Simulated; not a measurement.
# Cu2H3: what a guessed cell relaxes into, part 3 of 4

Aim: relax a trial structure of Cu2H3 and see where it ends.

DFT PBE, scalar-relativistic, plane waves, PAW. The steps go on from the part before.

### 4 Relaxation on the finer mesh

The end of the coarse run is made exact in the group found at a tolerance of 0.06 Å and reduced to its primitive cell.

input.yaml

```yaml
crystal:
  lattice:
    - [3.891594378, 0.0, 0.0]
    - [-1.945797189, 3.3702195925, 0.0]
    - [0.0, 0.0, 5.8345413646]
  atoms:
    - { symbol: Cu, position: [0.3333333333, 0.6666666667, 0.0] }
    - { symbol: Cu, position: [0.6666666667, 0.3333333333, 0.0] }
    - { symbol: H, position: [0.0, 0.0, 0.564593862] }
    - { symbol: H, position: [0.0, 0.0, 0.435406138] }
    - { symbol: H, position: [0.0, 0.0, 0.0] }
basis:
  ecutwfc: 420
kpoints:
  mp_grid: { grid: [12, 12, 6] }
hamiltonian:
  xc: pbe
scf:
  occupations: { method: gaussian, width: 0.1 }
output:
  forces: true
  stress: true
  eigenvalues: true
  write_density: true
  write_potential: true
  elf: true
  volumetric_format: npy
relax:
  adjacent_minimum: "off"
  f_tol: 0.01
  max_steps: 80
  cell: { stress_tol: 0.05 }
```

Command:

```
> dft run input.yaml --threads 1 --pin off --max-ram 2560MiB --backend cpu --events-out ev --progress --plain --runs-dir out
```

Output:

```text
Warning: RAYON_NUM_THREADS=1 ignored (pool sized by the plan → 1); use --threads N
Engine: dft, aarch64-unknown-linux-gnu
Pseudopotentials: kind: paw
Pseudopotential: Cu, paw, valence charge 19, recommended cutoff 420 eV (normal), Cu.paw
Pseudopotential: H, paw, valence charge 1, recommended cutoff 420 eV (normal), H.paw
Functional definition: PBE
  parameter kappa = 0.804
  parameter beta = 0.06672455060314922
  exchange = pbe_x(kappa = kappa, mu = beta*pi^2/3)
  correlation = pbe_c(beta = beta)
Crystal: 5 atoms, lattice volume = 76.523 Å³
Basis set: ecut = 420 eV, 1519 PW (Γ), exchange–correlation on 54×54×80 points (8 copies of the dense FFT grid, shifted against one another)
Bands: 26, of which v1, the nominal top of the filled ones, is band 21 counted from 1 (20 counted from 0)
Symmetry: 24 space group operations
Space group: P6/mmm (ITA 191), of the structure as read, at distance tolerance 4.2e-5 Å
k-points: 76 of 864
Non-local potential: Cu, projectors of the file, l = 0: 3, l = 1: 2, l = 2: 3, l = 3: 1
Non-local potential: H, projectors of the file, l = 0: 2, l = 1: 1
PAW form: soft (Blöchl's): semilocal exchange-correlation on the pseudo side does not see the compensation charge
PAW one-centre angular grid: Cu, 590 points (default); XC on 64 Gauss nodes
PAW one-centre angular grid: H, 110 points (default); XC on 64 Gauss nodes
Initial density: superposition of atomic densities (neutral atoms: chi_scale 0, normalization atom), corrected by the library's trained network
Initial wavefunctions: pseudopotential atomic-orbital guess
Functional: x = pbe(κ = 0.804, μ = 0.2195149727645171), c = pbe(β = 0.06672455060314922)
SCF iter   1: F=—  HF=-13294.856948 eV  |F-HF|=—  |Δ(HF+E_count)|=         —  Δρ=2.95e-3  dr2=1.03e-2  ethr=1.77e-3  ⟨swp⟩=5.6  Hψ=8755  notcnv=0
preconditioner: auto → LDOS  [metal: Δε(μ)=0.017 eV  Ē_g=7.746 eV  σ=0.100 eV  W_gap=0.10  n_scr=22 (ndim 8)  ℏωp=21.2 eV  f_vac=0.326  D(μ)=1.81/eV (n_scr^D=8)  β→1.0]
SCF iter   2: F=—  HF=-13294.853828 eV  |F-HF|=—  |Δ(HF+E_count)|=   3.12e-3  Δρ=1.92e-3  dr2=1.51e-3  ethr=2.52e-5  ⟨swp⟩=2.0  Hψ=3809  notcnv=0  defer=59
SCF iter   3: F=—  HF=-13294.854715 eV  |F-HF|=—  |Δ(HF+E_count)|=   8.88e-4  Δρ=2.76e-3  dr2=3.44e-3  ethr=3.67e-6  ⟨swp⟩=2.0  Hψ=3585  notcnv=0  defer=59  recentre
SCF iter   4: F=—  HF=-13294.853942 eV  |F-HF|=—  |Δ(HF+E_count)|=   7.73e-4  Δρ=8.87e-4  dr2=3.04e-4  ethr=3.67e-6  ⟨swp⟩=2.0  Hψ=3207  notcnv=0  defer=59
SCF iter   5: F=—  HF=-13294.853939 eV  |F-HF|=—  |Δ(HF+E_count)|=   2.85e-6  Δρ=5.70e-5  dr2=1.40e-6  ethr=7.41e-7  ⟨swp⟩=2.0  Hψ=2727  notcnv=0  defer=59
SCF iter   6: F=—  HF=-13294.853944 eV  |F-HF|=—  |Δ(HF+E_count)|=   4.88e-6  Δρ=8.69e-6  dr2=4.02e-8  ethr=2.44e-10  ⟨swp⟩=10.0  Hψ=14184  notcnv=0
SCF iter   7: F=-13294.853944 eV  HF=-13294.853944 eV  |F-HF|=1.48e-8  |Δ(HF+E_count)|=   7.40e-8  Δρ=5.37e-6  dr2=1.29e-8  ethr=9.80e-11  ⟨swp⟩=5.6  Hψ=11425  notcnv=0
SCF 1 converged in 7 iterations: F = -13294.853944 eV  dr2 = 1.29e-8
relax step   1: F+E_penalty+E_count = -13294.85394437 eV  Δ(F+E_penalty+E_count) = +0.000e0 eV  max|allowed force component| = 9.182e-3 eV/Å  Δτ_max = 0.0000 Å  P = +0.201 GPa  Ω = 76.523 Å³  (7 SCF iters, dr2 threshold 1.00e-7 eV, accepted)
Crystal: 5 atoms, lattice volume = 77.312 Å³
Initial density: handed on by an earlier stage of this run
Initial wavefunctions: those handed on with the density
iter 1 solved again at ethr=4.20e-6 eV; its pass at ethr=3.10e-3 eV (dr2=1.72e-3 eV) is discarded
SCF iter   1: F=—  HF=-13294.855220 eV  |F-HF|=—  |Δ(HF+E_count)|=         —  Δρ=1.73e-3  dr2=1.65e-3  ethr=4.20e-6  ⟨swp⟩=1.1  Hψ=9658  notcnv=0
preconditioner: auto → LDOS  [metal: Δε(μ)=0.011 eV  Ē_g=7.706 eV  σ=0.100 eV  W_gap=0.06  n_scr=22 (ndim 8)  ℏωp=21.1 eV  f_vac=0.345  D(μ)=1.79/eV (n_scr^D=8)  β→1.0]
SCF iter   2: F=—  HF=-13294.856020 eV  |F-HF|=—  |Δ(HF+E_count)|=   8.00e-4  Δρ=3.73e-3  dr2=5.78e-3  ethr=4.03e-6  ⟨swp⟩=2.0  Hψ=3484  notcnv=0  recentre
SCF iter   3: F=—  HF=-13294.854974 eV  |F-HF|=—  |Δ(HF+E_count)|=   1.05e-3  Δρ=6.92e-4  dr2=2.63e-4  ethr=4.03e-6  ⟨swp⟩=2.0  Hψ=3355  notcnv=0
SCF iter   4: F=—  HF=-13294.854925 eV  |F-HF|=—  |Δ(HF+E_count)|=   4.91e-5  Δρ=8.76e-5  dr2=3.49e-6  ethr=6.40e-7  ⟨swp⟩=2.4  Hψ=3092  notcnv=0
SCF iter   5: F=—  HF=-13294.854929 eV  |F-HF|=—  |Δ(HF+E_count)|=   4.51e-6  Δρ=2.48e-5  dr2=3.54e-7  ethr=8.57e-10  ⟨swp⟩=8.1  Hψ=14332  notcnv=0
SCF iter   6: F=-13294.854929 eV  HF=-13294.854929 eV  |F-HF|=3.31e-10  |Δ(HF+E_count)|=   4.74e-8  Δρ=2.25e-6  dr2=3.19e-9  ethr=8.57e-10  ⟨swp⟩=8.3  Hψ=11649  notcnv=0
SCF 2 converged in 6 iterations: F = -13294.854929 eV  dr2 = 3.19e-9
relax step   2: F+E_penalty+E_count = -13294.85492940 eV  Δ(F+E_penalty+E_count) = -9.850e-4 eV  max|allowed force component| = 2.057e-3 eV/Å  Δτ_max = 0.0035 Å  P = +0.136 GPa  Ω = 77.312 Å³  energy of the carried Pulay correction = -5.333e-4 eV  (6 SCF iters, dr2 threshold 3.51e-7 eV, accepted)
Crystal: 5 atoms, lattice volume = 80.587 Å³
Basis set: ecut = 420 eV, 1581 PW (Γ), exchange–correlation on 54×54×80 points (8 copies of the dense FFT grid, shifted against one another)
iter 1 solved again at ethr=6.23e-5 eV; its pass at ethr=3.10e-3 eV (dr2=2.55e-2 eV) is discarded
SCF iter   1: F=—  HF=-13294.860097 eV  |F-HF|=—  |Δ(HF+E_count)|=         —  Δρ=6.72e-3  dr2=2.59e-2  ethr=6.23e-5  ⟨swp⟩=1.9  Hψ=10069  notcnv=0
preconditioner: auto → LDOS  [metal: Δε(μ)=0.016 eV  Ē_g=7.700 eV  σ=0.100 eV  W_gap=0.09  n_scr=22 (ndim 8)  ℏωp=20.7 eV  f_vac=0.371  D(μ)=1.72/eV (n_scr^D=8)  β→1.0]
SCF iter   2: F=—  HF=-13294.874962 eV  |F-HF|=—  |Δ(HF+E_count)|=   1.49e-2  Δρ=1.54e-2  dr2=1.03e-1  ethr=6.23e-5  ⟨swp⟩=2.1  Hψ=3904  notcnv=0  recentre
SCF iter   3: F=—  HF=-13294.856530 eV  |F-HF|=—  |Δ(HF+E_count)|=   1.84e-2  Δρ=2.72e-3  dr2=4.27e-3  ethr=6.23e-5  ⟨swp⟩=2.0  Hψ=4226  notcnv=0  defer=68
SCF iter   4: F=—  HF=-13294.855879 eV  |F-HF|=—  |Δ(HF+E_count)|=   6.51e-4  Δρ=2.79e-4  dr2=4.67e-5  ethr=1.04e-5  ⟨swp⟩=2.0  Hψ=2558  notcnv=0  defer=68
SCF iter   5: F=—  HF=-13294.855917 eV  |F-HF|=—  |Δ(HF+E_count)|=   3.78e-5  Δρ=2.34e-4  dr2=2.73e-5  ethr=1.14e-7  ⟨swp⟩=2.0  Hψ=2859  notcnv=0  defer=68
SCF iter   6: F=—  HF=-13294.855911 eV  |F-HF|=—  |Δ(HF+E_count)|=   5.67e-6  Δρ=2.06e-5  dr2=2.19e-7  ethr=6.65e-8  ⟨swp⟩=2.0  Hψ=2643  notcnv=0  defer=68
SCF iter   7: F=-13294.855911 eV  HF=-13294.855911 eV  |F-HF|=3.73e-10  |Δ(HF+E_count)|=   3.91e-8  Δρ=1.67e-6  dr2=1.70e-9  ethr=5.11e-10  ⟨swp⟩=11.5  Hψ=13568  notcnv=0
SCF 3 converged in 7 iterations: F = -13294.855911 eV  dr2 = 1.70e-9
relax step   3: F+E_penalty+E_count = -13294.85591121 eV  Δ(F+E_penalty+E_count) = -9.818e-4 eV  max|allowed force component| = 4.626e-2 eV/Å  Δτ_max = 0.0154 Å  P = -0.015 GPa  Ω = 80.587 Å³  energy of the carried Pulay correction = -2.687e-3 eV  (7 SCF iters, dr2 threshold 2.10e-7 eV, accepted)
[... 10 lines left out ...]
relax step   4: F+E_penalty+E_count = -13294.85579143 eV  Δ(F+E_penalty+E_count) = +1.198e-4 eV  max|allowed force component| = 3.724e-3 eV/Å  Δτ_max = 0.0010 Å  P = -0.026 GPa  Ω = 80.919 Å³  energy of the carried Pulay correction = -2.899e-3 eV  (6 SCF iters, dr2 threshold 1.34e-7 eV, accepted)
[... 13 lines left out ...]
relax step   5: F+E_penalty+E_count = -13294.85939782 eV  Δ(F+E_penalty+E_count) = -3.606e-3 eV  max|allowed force component| = 6.571e-4 eV/Å  Δτ_max = 0.0000 Å  P = +0.005 GPa  Ω = 80.919 Å³  stress off target by 7.98e-2 GPa  SCF on the basis re-selected at this cell (its energy is not comparable with the rows above)  (8 SCF iters)
[... 12 lines left out ...]
relax step   6: F+E_penalty+E_count = -13294.85913556 eV  Δ(F+E_penalty+E_count) = +2.623e-4 eV  max|allowed force component| = 1.415e-2 eV/Å  Δτ_max = 0.0047 Å  P = +0.018 GPa  Ω = 81.890 Å³  energy of the carried Pulay correction = -6.140e-4 eV  (6 SCF iters, dr2 threshold 1.59e-8 eV, accepted)
[... 10 lines left out ...]
relax step   7: F+E_penalty+E_count = -13294.85879540 eV  Δ(F+E_penalty+E_count) = +3.402e-4 eV  max|allowed force component| = 4.056e-3 eV/Å  Δτ_max = 0.0027 Å  P = +0.010 GPa  Ω = 82.534 Å³  energy of the carried Pulay correction = -1.028e-3 eV  (6 SCF iters, dr2 threshold 1.25e-8 eV, accepted)
iter 1 solved again at ethr=2.04e-7 eV; its pass at ethr=3.10e-3 eV (dr2=8.37e-5 eV) is discarded
SCF iter   1: F=—  HF=-13294.853556 eV  |F-HF|=—  |Δ(HF+E_count)|=         —  Δρ=3.49e-4  dr2=3.41e-6  ethr=2.04e-7  ⟨swp⟩=3.0  Hψ=13433  notcnv=0
preconditioner: auto → LDOS  [metal: Δε(μ)=0.007 eV  Ē_g=7.564 eV  σ=0.100 eV  W_gap=0.04  n_scr=22 (ndim 8)  ℏωp=20.4 eV  f_vac=0.384  D(μ)=1.86/eV (n_scr^D=10)  β→1.0]
SCF iter   2: F=—  HF=-13294.859854 eV  |F-HF|=—  |Δ(HF+E_count)|=   6.30e-3  Δρ=3.05e-5  dr2=9.32e-7  ethr=8.31e-9  ⟨swp⟩=3.0  Hψ=3733  notcnv=0
SCF iter   3: F=—  HF=-13294.859850 eV  |F-HF|=—  |Δ(HF+E_count)|=   4.03e-6  Δρ=2.78e-5  dr2=4.12e-7  ethr=2.27e-9  ⟨swp⟩=2.0  Hψ=2932  notcnv=0
SCF iter   4: F=—  HF=-13294.859854 eV  |F-HF|=—  |Δ(HF+E_count)|=   4.20e-6  Δρ=3.01e-5  dr2=3.98e-7  ethr=1.00e-9  ⟨swp⟩=3.1  Hψ=3542  notcnv=0
SCF iter   5: F=—  HF=-13294.859857 eV  |F-HF|=—  |Δ(HF+E_count)|=   2.72e-6  Δρ=4.80e-6  dr2=1.03e-8  ethr=9.71e-10  ⟨swp⟩=2.0  Hψ=2872  notcnv=0
SCF iter   6: F=—  HF=-13294.859857 eV  |F-HF|=—  |Δ(HF+E_count)|=   2.26e-7  Δρ=5.93e-7  dr2=1.69e-10  ethr=2.50e-11  ⟨swp⟩=2.0  Hψ=2897  notcnv=0
SCF iter   7: F=-13294.859857 eV  HF=-13294.859857 eV  |F-HF|=7.28e-12  |Δ(HF+E_count)|=   3.14e-9  Δρ=9.06e-8  dr2=5.17e-12  ethr=1.00e-12  ⟨swp⟩=5.9  Hψ=8497  notcnv=0
SCF 8 converged in 7 iterations: F = -13294.859857 eV  dr2 = 5.17e-12
relax step   8: F+E_penalty+E_count = -13294.85985686 eV  Δ(F+E_penalty+E_count) = -1.061e-3 eV  max|allowed force component| = 4.986e-3 eV/Å  Δτ_max = 0.0000 Å  P = +0.011 GPa  Ω = 82.534 Å³  stress off target by 1.94e-2 GPa  SCF on the basis re-selected at this cell (its energy is not comparable with the rows above)  (7 SCF iters)
basis re-selected at this cell: Δ(F+E_penalty+E_count) = -1.061e-3 eV, ΔP = +0.001 GPa vs the last step (what re-selecting the basis moved, of the pressure what is left beyond the Pulay correction that the steps carried, after the strain that the cell walked since its last selection, with what the two solves' SCF thresholds leave and, on support functions, any second-order correction that the steps lacked; it is no measure of the basis error at this ecutwfc). This SCF's stress stands 1.94e-2 GPa from its target on what of the cell is left free (relax.cell.stress_tol is 5.00e-2 GPa) and its largest allowed force component is 4.99e-3 eV/Å (relax.f_tol is 1.00e-2 eV/Å): within both
SCF converged after 7 iterations
Free energy (F): -13294.859857 eV
Harris-Foulkes:  -13294.859857 eV  (|F-HF|=7.28e-12)
Internal energy: -13294.850547 eV  (E = F + TS)
E sigma→0 (E₀):  -13294.855202 eV
Entropy (-TS):   -0.009310 eV (-1.862 meV/atom)
Fermi energy:    2.523191 eV
--- Per-component energies (eV) ---
  E_band       = -1256.620060
  E_kinetic    = 637.767343
  E_local      = -15481.608229  (includes V_loc(G=0)·N_el)
  E_nonlocal   = 794.239405
  E_hartree    = 6987.320540
  E_xc         = -201.078609
  E_vxc        = -259.021183  (∫ρ·V_xc dr)
  E_paw        = -3336.457416  (= ΣΔE_a)
  E_vpaw       = -922.635369  (= ΣTr[D̂ρ^β])
  E_aug_tail   = -0.002881  (compensation charges beyond the density's cutoff)
  E_ewald      = -2695.030699
  E_smearing   = -0.009310  (= −TS)
  E_closure    = 0.000000  (closes the sum)
  Σ components = -13294.859857   (vs F -13294.859857, Δ=0.00e0)
--- Forces (eV/Å), atoms counted from 1 ---
  atom   1  Cu    -0.00000000     0.00000000     0.00000000
  atom   2  Cu    -0.00000000    -0.00000000     0.00000000
  atom   3  H      0.00000000    -0.00000000     0.00498585
  atom   4  H      0.00000000    -0.00000000    -0.00498585
  atom   5  H      0.00000000    -0.00000000     0.00000000
  max |Σ_I F_I| component: 7.40e-17 eV/Å
--- Stress (GPa, compression-positive) ---
        0.006872       0.000000       0.000000
        0.000000       0.006872       0.000000
        0.000000       0.000000       0.019359
  P = ⅓ Tr σ = 0.0110 GPa (0.110 kbar)
--- Band table (eV; the first three rows and the last of 76) ---
  k-point 0: bands = ["-109.7672", "-109.7268", "-67.3212", "-67.3212", "-67.1641", "-67.1641", "-66.9448", "-66.9110", "-4.9240", "-3.4508", "-0.4623", "-0.4623", "-0.3402", "-0.3402", "-0.2820", "-0.2820", "-0.0052", "0.7587", "0.7587", "0.8391", "2.9196", "5.4351", "9.6071", "9.6071", "9.6640", "11.2496"]
  k-point 1: bands = ["-109.7672", "-109.7268", "-67.3212", "-67.3212", "-67.1641", "-67.1641", "-66.9448", "-66.9110", "-4.8863", "-3.5166", "-0.4623", "-0.4623", "-0.3401", "-0.3401", "-0.2821", "-0.2821", "-0.0380", "0.7586", "0.7586", "0.8393", "3.1088", "5.4395", "9.2904", "9.6150", "9.6150", "11.2928"]
  k-point 2: bands = ["-109.7672", "-109.7268", "-67.3212", "-67.3212", "-67.1641", "-67.1641", "-66.9448", "-66.9110", "-4.7993", "-3.6587", "-0.4623", "-0.4623", "-0.3400", "-0.3400", "-0.2823", "-0.2823", "-0.0945", "0.7584", "0.7584", "0.8398", "3.5150", "5.4419", "8.6491", "9.6309", "9.6309", "11.1700"]
  k-point 75: bands = ["-109.7470", "-109.7470", "-67.3380", "-67.2429", "-67.2429", "-67.1474", "-66.9279", "-66.9279", "-3.3449", "-2.6833", "-0.9600", "-0.9600", "-0.6299", "-0.1912", "0.0563", "0.0563", "0.5082", "0.5082", "1.0017", "1.3741", "1.8558", "1.8558", "6.7802", "6.7802", "9.0996", "10.4386"]
--- Relaxed structure (6 steps of the walk, 6 accepted, 2 SCFs on fresh bases) ---
  F+E_penalty+E_count = -13294.85985686 eV   max|allowed force component| = 4.986e-3 eV/Å   (the final SCF, on the basis selected at the relaxed cell)
  cell:  # Å, volume = 82.5343 Å³
    - [3.8949322874558643, 0.0, 0.0]
    - [-1.9474661437279321, 3.3731103069570123, 0.0]
    - [0.0, 0.0, 6.282089373716715]
  atoms:
    - { symbol: Cu, position: [0.3333333333333333, 0.6666666666666667, 1.4865979753797966e-20] }
    - { symbol: Cu, position: [0.6666666666666667, 0.33333333333333326, 1.4865979753797966e-20] }
    - { symbol: H, position: [-2.9203836156422376e-34, -2.5372616585627114e-33, 0.5599263292047039] }
    - { symbol: H, position: [5.012591813813213e-34, 1.4248286190727536e-33, 0.4400736707952959] }
    - { symbol: H, position: [-4.423259214292606e-34, -5.943135416453198e-34, 1.4865979753797966e-20] }
```

Wall time 2.3 min (1 thread of Arm Neoverse N1, shared host); peak memory 0.42 GiB.

Relaxation path:

```
step  energy from step 1 (eV/cell)  largest force component (eV/Å)  pressure (GPa)  volume (Å³)
   1                        0.0000                          0.0092            0.20        76.52
   2                       -0.0010                          0.0021            0.14        77.31
   3                       -0.0020                          0.0463           -0.01        80.59
   4                       -0.0018                          0.0037           -0.03        80.92
   5                       -0.0055                          0.0007            0.01        80.92
   6                       -0.0052                          0.0141            0.02        81.89
   7                       -0.0049                          0.0041            0.01        82.53
   8                       -0.0059                          0.0050            0.01        82.53
```

Step 1 is the start. Steps 5, 8 each repeat the geometry before them on a plane-wave basis chosen anew, so the energy can jump there without any move.

|  | before | after | change |
| --- | --- | --- | --- |
| a (Å) | 3.892 | 3.895 | +0.1 % |
| b (Å) | 3.892 | 3.895 | +0.1 % |
| c (Å) | 5.835 | 6.282 | +7.7 % |
| volume (Å³/atom) | 15.30 | 16.51 | +7.9 % |
| shortest distance (Å) | 0.754 | 0.753 | -0.1 % |
| space group (0.01 Å) | P6/mmm | P6/mmm | same |

Forces and stress were held to the start's 24 operations: a distortion of lower symmetry was not tested.

Density in a lattice plane of the grid's cell (edges 3.89 and 3.89 Å, at 0.000 of the third edge), which holds Cu and H.

Values in e/Å³, 12 rows by 12 columns:
```
 0.68  0.35  0.22  0.25  0.51  0.87  0.86  0.46  0.26  0.22  0.34  0.62
 0.29  0.22  0.29  0.83  3.63  5.79  2.85  0.75  0.26  0.22  0.28  0.34
 0.20  0.25  0.83  5.21 25.25 25.30  5.20  0.84  0.25  0.20  0.22  0.22
 0.28  0.51  3.63 25.25 59.83 26.59  2.85  0.52  0.27  0.25  0.26  0.26
 0.37  0.87  5.79 25.30 26.59  6.77  0.85  0.41  0.52  0.84  0.75  0.46
 0.46  0.86  2.85  5.20  2.85  0.85  0.46  0.85  2.85  5.20  2.85  0.86
 0.37  0.46  0.75  0.84  0.52  0.41  0.85  6.77 26.59 25.30  5.79  0.87
 0.28  0.26  0.26  0.25  0.27  0.52  2.85 26.59 59.83 25.25  3.63  0.51
 0.20  0.22  0.22  0.20  0.25  0.84  5.20 25.30 25.25  5.21  0.83  0.25
 0.29  0.34  0.28  0.22  0.26  0.75  2.85  5.79  3.63  0.83  0.29  0.22
 0.68  0.62  0.34  0.22  0.26  0.46  0.86  0.87  0.51  0.25  0.22  0.35
 1.37  0.68  0.29  0.20  0.28  0.37  0.46  0.37  0.28  0.20  0.29  0.68
```
Columns run along the first of these edges and rows up along the second, over one cell in 12 and 12 even steps from the bottom left corner. Atoms in the plane (fractional): Cu at (0.33, 0.67), Cu at (0.67, 0.33), H at (1.00, 1.00).

ELF in the same plane.

Ten even steps from ' ' (0.14) to '@' (1.00):
```
@@@@@@##==::..                  ....::++##@@@@@@
@@%%##==::..                      ..--++##@@@@@@
##**==::            ....          ..--++##%%%%%%
==--..        ..::::--::..        ..--==++****++
::..        ..--++**++--..        ..::::------::
....      ..==##%%%%**--..      ................
..      ..--**%%%%##++::        ..              
..      ..--**####++::..                        
        ..::====--....                          
          ......                  ......        
                            ....--====::..      
..                        ..::++####**--..      
..              ..        ::++##%%%%**--..      
..................      ..--**%%%%##==..      ..
::::------::::..        ..--++**++--..        ..
==++****++==--..        ..::--::::..        ..--
##%%%%%%##++--..          ....            ::==**
@@@@@@@@##++--..                      ..::==##%%
@@@@@@@@##++::....                  ..::==##@@@@
@@@@@@%%**==::........      ........::==**%%@@@@
```
Columns run along the first of these edges and rows up along the second, over one cell in 24 and 20 even steps from the bottom left corner. Atoms in the plane (fractional): Cu at (0.33, 0.67), Cu at (0.67, 0.33), H at (1.00, 1.00).

Both are smooth fields of the valence electrons: close to the nuclei they are not physical.

Outside the cores ELF peaks at 1.00 at H.

(Continued in part 4 of 4.)
